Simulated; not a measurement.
# Cs2As: the cost of one run

Method: DFT PBE, scalar-relativistic, plane waves, PAW.

1 further run of the same task is left out (set aside as unsound or not needed).

## 1. The system as given

It takes space group Fm-3m (No. 225, cubic). The conventional cell has a = 8.507 Å, b = 8.507 Å, c = 8.507 Å, α = 90.00°, β = 90.00°, γ = 90.00°. Around Cs (site symmetry -43m) lie 4 Se at 3.68 Å. Around Se (site symmetry m-3m) lie 8 Cs at 3.68 Å.

As a file:

```
Cs Se
1.0
     3.00840    1.73690    4.90968
    -3.00840    1.73690    4.90968
     0.00000   -3.47380    4.90968
Cs Se
2 1
Direct
  0.74993 0.74993 0.74993
  0.25007 0.25007 0.25007
  0.00000 0.00000 0.00000
```

It goes back to an entry of the Materials Project, which need not be the stable form.

It is the result of an earlier relaxation at this level (volume 51.31 Å³/atom; gap on the mesh: 1.79 eV).

## 2. The substitution Se → As

The start of Cs2As: fractional positions of relaxed Cs2Se, cell scaled by 0.999, a guess from tabulated radii.

## 3. Quick check of gap, pressure and forces (Cs2As)

Contents of input.yaml:

```yaml
crystal:
  lattice:
    - [3.0048777278, 1.7348669651, 4.9039266358]
    - [-3.0048777278, 1.7348669651, 4.9039266358]
    - [0.0, -3.4697339301, 4.9039266358]
  atoms:
    - { symbol: Cs, position: [0.7499250918, 0.7499250918, 0.7499250918] }
    - { symbol: Cs, position: [0.2500749082, 0.2500749082, 0.2500749082] }
    - { symbol: As, position: [0.0, 0.0, 0.0] }
basis:
  ecutwfc: 420
kpoints:
  mp_grid: { grid: [6, 6, 6] }
hamiltonian:
  xc: pbe
scf:
  occupations: { method: gaussian, width: 0.1 }
output:
  forces: true
  stress: true
  eigenvalues: true
```

Launch:

```bash
$ dft run input.yaml --threads 1 --pin off --max-ram 1331MiB --backend cpu --events-out ev --progress --plain --runs-dir out
```

What time and memory should one allow on 1 thread of an x86-64 CPU, shared host?

About 7.3 s, with a peak of 0.52 GiB.
